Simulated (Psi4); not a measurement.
# [SiCl3]+ (SMILES Cl[Si+](Cl)Cl) at DSD-PBEP86/aug-cc-pVDZ (density fitting for correlation), part 2 of 2

Psi4 1.11. The steps go on from the part before.

### Step 3. The triplet at the same level

run.py reads:

```python
import psi4

psi4.set_memory('2200 MB')
psi4.set_num_threads(1)
psi4.set_output_file('run.log', False)

m = psi4.geometry("""
1 3
Cl    -1.556000    -0.622300     0.990900
Si     0.000000    -0.000100    -0.000100
Cl     1.772000    -0.669600     0.449500
Cl    -0.216000     1.292000    -1.440300
units angstrom
symmetry c1
no_reorient
no_com
""")

psi4.set_options({
    'reference': 'uks',
    'puream': True,
    'e_convergence': 1e-09,
    'd_convergence': 1e-08,
    'scf_type': 'pk',
    'dft_radial_points': 99,
    'dft_spherical_points': 590,
    'num_frozen_docc': 20,
    'maxiter': 100,
})

e_tot = psi4.energy('dsd-pbep86/aug-cc-pVDZ', molecule=m)
print('E =', round(e_tot, 9))
```

Run with:

```sh
$ python run.py
```

run.log:

```text
h
    h
    h

    -----------------------------------------------------------------------

    Memory:     2.0 GiB
    Threads:    1
                ecpint, einsums, f̶o̶r̶t̶e̶, gauxc, gcp, g̶d̶m̶a̶, geometric, g̶p̶u̶_̶d̶f̶c̶c̶,
                i̶n̶t̶e̶g̶r̶a̶t̶o̶r̶x̶x̶, i̶p̶i̶, libefp, m̶d̶i̶, m̶p̶2̶d̶, m̶r̶c̶c̶, ooo,
                o̶p̶e̶n̶f̶e̶r̶m̶i̶o̶n̶p̶s̶i̶4̶, pcmsolver, p̶s̶i̶4̶f̶o̶c̶k̶c̶i̶, p̶s̶i̶x̶a̶s̶,
                p̶y̶e̶i̶n̶s̶u̶m̶s̶, r̶e̶s̶p̶, s̶i̶m̶i̶n̶t̶, s̶n̶s̶m̶p̶2̶,
                v̶2̶r̶d̶m̶_̶c̶a̶s̶s̶c̶f̶

   => Loading Basis Set <=

    Name: AUG-CC-PVDZ
    Role: ORBITAL
    Keyword: BASIS

         ---------------------------------------------------------
                                   SCF
                              UKS Reference
                        1 Threads,   2098 MiB Core
         ---------------------------------------------------------

  ==> Geometry <==

    Molecular point group: c1
    Full point group: C1

    Geometry (in Angstrom), charge = 1, multiplicity = 3:

       Center              X                  Y                   Z               Mass
    ------------   -----------------  -----------------  -----------------  -----------------
         CL          -1.556000000000    -0.622300000000     0.990900000000    34.968852682000
         SI           0.000000000000    -0.000100000000    -0.000100000000    27.976926534650
         CL           1.772000000000    -0.669600000000     0.449500000000    34.968852682000
         CL          -0.216000000000     1.292000000000    -1.440300000000    34.968852682000

  Running in c1 symmetry.

  Rotational constants: A =      0.08479  B =      0.08479  C =      0.04239 [cm^-1]
  Rotational constants: A =   2542.00612  B =   2541.86940  C =   1270.96888 [MHz]
  Nuclear repulsion =  330.127150927455659

  Charge       = 1
  Multiplicity = 3
  Electrons    = 64
  Nalpha       = 33
  Nbeta        = 31

  ==> Algorithm <==

  SCF Algorithm Type is PK.
  DIIS enabled.
  MOM disabled.
  Fractional occupation disabled.
  Guess Type is SAD.
  Energy threshold   = 1.00e-09
  Density threshold  = 1.00e-08
  Integral threshold = 1.00e-12

  ==> Primary Basis <==

  Basis Set: AUG-CC-PVDZ
    Blend: AUG-CC-PVDZ
    Number of shells: 44
    Number of basis functions: 108
    Number of Cartesian functions: 116
    Spherical Harmonics?: true
    Max angular momentum: 2

  ==> DFT Potential <==

   => LibXC <=

    Version 7.1.2

   => Composite Functional: DSD-PBEP86 <=

    DSD-PBEP86 SCS Double Hybrid XC Functional (not dispersion corrected)

    Deriv               =              1
    GGA                 =           TRUE
    Meta                =          FALSE

    Exchange Hybrid     =           TRUE
    MP2 Hybrid          =           TRUE

   => Exchange Functionals <=

    0.2800     XC_GGA_X_PBE

   => Exact (HF) Exchange <=

    0.7200               HF

   => Correlation Functionals <=

    0.4400     XC_GGA_C_P86

   => MP2 Correlation <=

    MP2 SCS Hybrid      =           TRUE
    MP2 OS Alpha        =       0.510000
    MP2 SS Alpha        =       0.360000

   => LibXC Density Thresholds  <==

    XC_GGA_C_P86:  1.00E-15
    XC_GGA_X_PBE:  1.00E-15

   => Molecular Quadrature <=

    Radial Scheme          =       TREUTLER
    Pruning Scheme         =           NONE
    Nuclear Scheme         =       TREUTLER

    Blocking Scheme        =         OCTREE
    BS radius alpha        =              1
    Pruning alpha          =              1
    Radial Points          =             99
    Spherical Points       =            590
    Total Points           =         226909
    Total Blocks           =           1845
    Max Points             =            256
    Max Functions          =            108
    Weights Tolerance      =       1.00E-15

  ==> Integral Setup <==

  Using in-core PK algorithm.
   Calculation information:
      Number of atoms:                   4
      Number of AO shells:              44
      Number of primitives:            212
      Number of atomic orbitals:       116
      Number of basis functions:       108

      Integral cutoff                 1.00e-12
      Number of threads:                 1

  Performing in-core PK
  Using 34650882 doubles for integral storage.
  We computed 480045 shell quartets total.
  Whereas there are 490545 unique shell quartets.

  ==> DiskJK: Disk-Based J/K Matrices <==

    J tasked:                  Yes
    K tasked:                  Yes
    wK tasked:                  No
    Memory [MiB]:             1037
    Schwarz Cutoff:          1E-12

  Cached 50.0% of DFT collocation blocks in 0.313 [GiB].

  Minimum eigenvalue in the overlap matrix is 1.3559545609E-03.
  Reciprocal condition number of the overlap matrix is 2.2026661590E-04.
    Using symmetric orthogonalization.

  ==> Pre-Iterations <==

  SCF Guess: Superposition of Atomic Densities via on-the-fly atomic UHF (no occupation information).

   -------------------------
    Irrep   Nso     Nmo
   -------------------------
     A        108     108
   -------------------------
    Total     108     108
   -------------------------

  ==> Iterations <==

                        Total Energy        Delta E     RMS |[F,P]|

   @UKS iter SAD: -1668.84034194200285   -1.66884e+03   0.00000e+00
   @UKS iter   1: -1668.11039887415905    7.29943e-01   1.31790e-03 DIIS/ADIIS
   @UKS iter   2: -1668.12921499842446   -1.88161e-02   6.04205e-04 DIIS/ADIIS
   @UKS iter   3: -1668.13232905765381   -3.11406e-03   2.73995e-04 DIIS/ADIIS
   @UKS iter   4: -1668.13319557104251   -8.66513e-04   6.35987e-05 DIIS
   @UKS iter   5: -1668.13328078751920   -8.52165e-05   2.18471e-05 DIIS
   @UKS iter   6: -1668.13329021325444   -9.42574e-06   6.35377e-06 DIIS
   @UKS iter   7: -1668.13329106162450   -8.48370e-07   1.33595e-06 DIIS
   @UKS iter   8: -1668.13329109926963   -3.76451e-08   3.36483e-07 DIIS
   @UKS iter   9: -1668.13329110317818   -3.90855e-09   2.08043e-07 DIIS
   @UKS iter  10: -1668.13329110506129   -1.88311e-09   1.56434e-07 DIIS
   @UKS iter  11: -1668.13329110702148   -1.96019e-09   1.49657e-07 DIIS
   @UKS iter  12: -1668.13329110890618   -1.88470e-09   1.40777e-07 DIIS
   @UKS iter  13: -1668.13329111677194   -7.86576e-09   1.40634e-07 DIIS
   @UKS iter  14: -1668.13329112302836   -6.25641e-09   1.39463e-07 DIIS
   @UKS iter  15: -1668.13329112869224   -5.66388e-09   1.44778e-07 DIIS
   @UKS iter  16: -1668.13329112250153    6.19070e-09   1.28993e-07 DIIS
   @UKS iter  17: -1668.13329111933126    3.17027e-09   6.39695e-08 DIIS
   @UKS iter  18: -1668.13329111851294    8.18318e-10   9.37722e-09 DIIS
  Energy and wave function converged.

  ==> Post-Iterations <==

   Electrons on quadrature grid:
      Nalpha   =   33.0000000687 ; deviation = 6.873e-08
      Nbeta    =   31.0000000800 ; deviation = 8.001e-08
      Ntotal   =   64.0000001487 ; deviation = 1.487e-07

   @Spin Contamination Metric:   3.101695111E-02
   @S^2 Expected:                2.000000000E+00
   @S^2 Observed:                2.031016951E+00
   @S   Expected:                1.000000000E+00
   @S   Observed:                1.000000000E+00

    Orbital Energies [Eh]
    ---------------------

    Alpha Occupied:

       1A   -103.972374     2A   -103.972366     3A   -103.972312
       4A    -68.171667     5A    -10.471381     6A    -10.471372
       7A    -10.471320     8A     -8.039946     9A     -8.039938
      10A     -8.039879    11A     -8.033176    12A     -8.033168
      13A     -8.033117    14A     -8.030287    15A     -8.030279
      16A     -8.030228    17A     -6.156590    18A     -4.353804
      19A     -4.346733    20A     -4.346732    21A     -1.330551
      22A     -1.292399    23A     -1.292360    24A     -0.898853
      25A     -0.786873    26A     -0.786864    27A     -0.746969
      28A     -0.722638    29A     -0.722622    30A     -0.699726
      31A     -0.699695    32A     -0.698845    33A     -0.428541

    Alpha Virtual:

      34A     -0.226636    35A     -0.100143    36A     -0.087904
      37A     -0.087900    38A     -0.072758    39A     -0.060137
      40A     -0.060126    41A     -0.040189    42A     -0.017151
      43A     -0.017146    44A     -0.010731    45A     -0.010725
      46A      0.004667    47A      0.004671    48A      0.020945
      49A      0.022158    50A      0.030079    51A      0.030082
      52A      0.042947    53A      0.077636    54A      0.077645
      55A      0.086994    56A      0.149111    57A      0.149130
      58A      0.199192    59A      0.199200    60A      0.216684
      61A      0.216698    62A      0.218338    63A      0.257062
      64A      0.264566    65A      0.289871    66A      0.289875
      67A      0.301660    68A      0.306979    69A      0.325861
      70A      0.325866    71A      0.367617    72A      0.369309
      73A      0.369315    74A      0.526262    75A      0.526266
      76A      0.536768    77A      0.537652    78A      0.537662
      79A      0.652744    80A      0.676225    81A      0.714816
      82A      0.714821    83A      0.714885    84A      0.714897
      85A      0.718086    86A      0.793327    87A      0.820223
      88A      0.820228    89A      0.924562    90A      0.924568
      91A      1.082723    92A      1.088015    93A      1.088029
      94A      1.101659    95A      1.104911    96A      1.104943
      97A      1.118498    98A      1.137247    99A      1.143950
     100A      1.143951   101A      1.185295   102A      1.185309
     103A      1.232964   104A      1.240722   105A      1.240744
     106A      1.412081   107A      1.412096   108A      1.619736

    Beta Occupied:

       1A   -103.967721     2A   -103.967713     3A   -103.967662
       4A    -68.166306     5A    -10.466633     6A    -10.466619
       7A    -10.466571     8A     -8.032255     9A     -8.032248
      10A     -8.032198    11A     -8.024804    12A     -8.024796
      13A     -8.024746    14A     -8.022644    15A     -8.022637
      16A     -8.022590    17A     -6.149577    18A     -4.343559
      19A     -4.343558    20A     -4.330176    21A     -1.295660
      22A     -1.254084    23A     -1.254064    24A     -0.861899
      25A     -0.767744    26A     -0.767717    27A     -0.708980
      28A     -0.673947    29A     -0.673919    30A     -0.629542
      31A     -0.629530

    Beta Virtual:

      32A     -0.463635    33A     -0.170400    34A     -0.167455
      35A     -0.093708    36A     -0.078890    37A     -0.078888
      38A     -0.068977    39A     -0.053147    40A     -0.053137
      41A     -0.031490    42A     -0.009271    43A     -0.009263
      44A     -0.008254    45A     -0.008251    46A      0.023773
      47A      0.025449    48A      0.026381    49A      0.026386
      50A      0.034632    51A      0.034636    52A      0.044514
      53A      0.080369    54A      0.080376    55A      0.089798
      56A      0.168773    57A      0.168782    58A      0.220023
      59A      0.220036    60A      0.220050    61A      0.220060
      62A      0.238949    63A      0.284910    64A      0.288576
      65A      0.299631    66A      0.299635    67A      0.316283
      68A      0.325453    69A      0.337193    70A      0.337194
      71A      0.386401    72A      0.386409    73A      0.398042
      74A      0.548375    75A      0.548382    76A      0.553374
      77A      0.553378    78A      0.572490    79A      0.666426
      80A      0.704127    81A      0.726922    82A      0.726933
      83A      0.729240    84A      0.729245    85A      0.730178
      86A      0.799602    87A      0.833571    88A      0.833579
      89A      0.937517    90A      0.937520    91A      1.106530
      92A      1.108314    93A      1.108320    94A      1.110627
      95A      1.125315    96A      1.125338    97A      1.138898
      98A      1.142895    99A      1.161617   100A      1.161626
     101A      1.193843   102A      1.193857   103A      1.248044
     104A      1.249064   105A      1.249083   106A      1.422962
     107A      1.422974   108A      1.628489

    Final Occupation by Irrep:
              A
    DOCC [    31 ]
    SOCC [     2 ]
    NA   [    33 ]
    NB   [    31 ]

  @UKS Final Energy: -1668.13329111851294

   => Energetics <=

    Nuclear Repulsion Energy =            330.1271509274556593
    One-Electron Energy =               -2948.8224827723579438
    Two-Electron Energy =                 980.4435647822554074
    DFT Exchange-Correlation Energy =     -29.8815240558660236
    Empirical Dispersion Energy =           0.0000000000000000
    VV10 Nonlocal Energy =                  0.0000000000000000
    Total Energy =                      -1668.1332911185129433

  UHF NO Occupations:
  HONO-2 :   31  A 1.9952410
  HONO-1 :   32  A 1.0000000
  HONO-0 :   33  A 1.0000000
  LUNO+0 :   34  A 0.0047590
  LUNO+1 :   35  A 0.0047545
  LUNO+2 :   36  A 0.0035386
  LUNO+3 :   37  A 0.0005415

Computation Completed

Properties will be evaluated at   0.000000,   0.000000,   0.000000 [a0]

Properties computed using the SCF density matrix

 Multipole Moments:

 ------------------------------------------------------------------------------------
     Multipole            Electronic (a.u.)      Nuclear  (a.u.)        Total (a.u.)
 ------------------------------------------------------------------------------------

 L = 1.  Multiply by 2.5417464519 to convert [e a0] to [Debye]
 Dipole X            :          0.0008263            0.0000000            0.0008263
 Dipole Y            :          0.0018262            0.0005669            0.0023931
 Dipole Z            :          0.0011610            0.0005669            0.0017279
 Magnitude           :                                                    0.0030652

 ------------------------------------------------------------------------------------

	total time  =         50 seconds =       0.83 minutes

   => Loading Basis Set <=

    Name: (AUG-CC-PVDZ AUX)
    Role: RIFIT
    Keyword: DF_BASIS_MP2

	 --------------------------------------------------------
	                          DF-MP2
	      2nd-Order Density-Fitted Moller-Plesset Theory
	              UMP2 Wavefunction,   1 Threads

	 --------------------------------------------------------

	 --------------------------------------------------------
	                 NBF =   108, NAUX =   368
	 --------------------------------------------------------
	   CLASS    FOCC     OCC    AOCC    AVIR     VIR    FVIR
	   ALPHA      20      33      13      75      75       0
	    BETA      20      31      11      77      77       0
	 --------------------------------------------------------

	-----------------------------------------------------------
	 ==================> DF-MP2 Energies <====================
	-----------------------------------------------------------
	 Reference Energy          =   -1668.1332911185129433 [Eh]
	 Singles Energy            =      -0.0000000000000000 [Eh]
	 Same-Spin Energy          =      -0.1690443184585928 [Eh]
	 Opposite-Spin Energy      =      -0.4230310155722120 [Eh]
	 Correlation Energy        =      -0.5920753340308048 [Eh]
	 Total Energy              =   -1668.7253664525437671 [Eh]
	-----------------------------------------------------------
	 ================> DF-SCS-MP2 Energies <==================
	-----------------------------------------------------------
	 SCS Same-Spin Scale       =       0.3600000000000000 [-]
	 SCS Opposite-Spin Scale   =       0.5100000000000000 [-]
	 SCS Same-Spin Energy      =      -0.0608559546450934 [Eh]
	 SCS Opposite-Spin Energy  =      -0.2157458179418281 [Eh]
	 SCS Correlation Energy    =      -0.5639853248395186 [Eh]
	 SCS Total Energy          =   -1668.6972764433523935 [Eh]
	-----------------------------------------------------------

    DSD-PBEP86 Energy Summary
    -------------------------
    DFT Reference Energy                  = -1668.1332911185129433
    Scaled MP2 Correlation                =    -0.2766017725869215
    @Final double-hybrid DFT total energy = -1668.4098928910998438

	total time  =          1 seconds =       0.02 minutes
```

On the terminal:

```text
E = -1668.409892891
```

Run time: 52 s. Hardware: 1 thread of AMD EPYC 7R43 (Zen 3), shared host; peak memory 0.87 GiB.

### Step 4. Outcome

This closing draws on all 2 parts.

At DSD-PBEP86/aug-cc-pVDZ (density fitting for correlation), 20 core orbitals frozen:

| quantity | value |
| --- | --- |
| singlet: total energy | -1668.62715 Eh |
| singlet: HOMO energy (SCF part's orbitals) | -17.67 eV |
| singlet: LUMO energy (SCF part's orbitals) | -6.33 eV |
| singlet: HOMO–LUMO gap (SCF part's orbitals) | 11.33 eV |
| triplet: total energy | -1668.40989 Eh |
| triplet: HOMO energy (SCF part's orbitals) (highest over α and β) | -11.66 eV |
| triplet: ⟨S²⟩ | 2.031 |
| vertical energy of the triplet above the singlet | 5.912 eV |

What this shows: At this shape the triplet lies 5.91 eV (570 kJ/mol) above the singlet.
